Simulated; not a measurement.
# LuZn: the cost of one run

Method: DFT PBE, scalar-relativistic, plane waves, PAW.

91 further runs of the same task are left out: 1 that didn't finish, 90 set aside as unsound or not needed.

## Step 1: The system as given

The structure is cubic, space group Pm-3m (No. 221). Conventional cell: a = 3.492 Å, b = 3.492 Å, c = 3.492 Å, α = 90.00°, β = 90.00°, γ = 90.00°. Around Lu (site symmetry m-3m) lie 8 Zn at 3.02 Å. Around Zn (site symmetry m-3m) lie 8 Lu at 3.02 Å.

As a file:

```cif
data_structure
_symmetry_space_group_name_H-M 'P 1'
_symmetry_Int_Tables_number 1
_cell_length_a 3.4915
_cell_length_b 3.4915
_cell_length_c 3.4915
_cell_angle_alpha 90.000
_cell_angle_beta 90.000
_cell_angle_gamma 90.000
_cell_volume 42.56
loop_
_atom_site_label
_atom_site_type_symbol
_atom_site_fract_x
_atom_site_fract_y
_atom_site_fract_z
_atom_site_occupancy
Lu1 Lu 0.00000 0.00000 0.00000 1
Zn1 Zn 0.50000 0.50000 0.50000 1
```

It is the result of an earlier relaxation at this level (volume 21.28 Å³/atom; gap on the mesh: none (metal)).

## Step 2: The scan

The energy is mapped over volume and the cell's shape.

The axes are (1) volume per atom: 11 values from 19.580 to 22.985 Å³; (2) c/a of the conventional cell: 13 values from 0.659 to 1.518.

Nothing else is relaxed (symmetry fixes all fractional coordinates). Energies count from the relaxed crystal. Points are written as (first, second).

## Step 3: Grid point (19.580 Å³, 1.321)

File input.yaml:

```yaml
crystal:
  lattice:
    - [3.0952124486, 0.0, 0.0]
    - [0.0, 3.0952124486, 0.0]
    - [0.0, 0.0, 4.0875375596]
  atoms:
    - { symbol: Lu, position: [0.0, 0.0, 0.0] }
    - { symbol: Zn, position: [0.5, 0.5, 0.5] }
basis:
  ecutwfc: 420
kpoints:
  mp_grid: { grid: [14, 14, 14] }
hamiltonian:
  xc: pbe
scf:
  occupations: { method: gaussian, width: 0.15 }
output:
  forces: true
  stress: true
  eigenvalues: true
```

Launch:

```
$ dft run input.yaml --threads 2 --pin off --max-ram 5120MiB --backend cpu --events-out ev --progress --plain --runs-dir out
```

What time and memory should one allow on 2 threads of AMD EPYC 9R45 (Zen 5), shared host?

About 2.4 s, with a peak of 0.56 GiB.
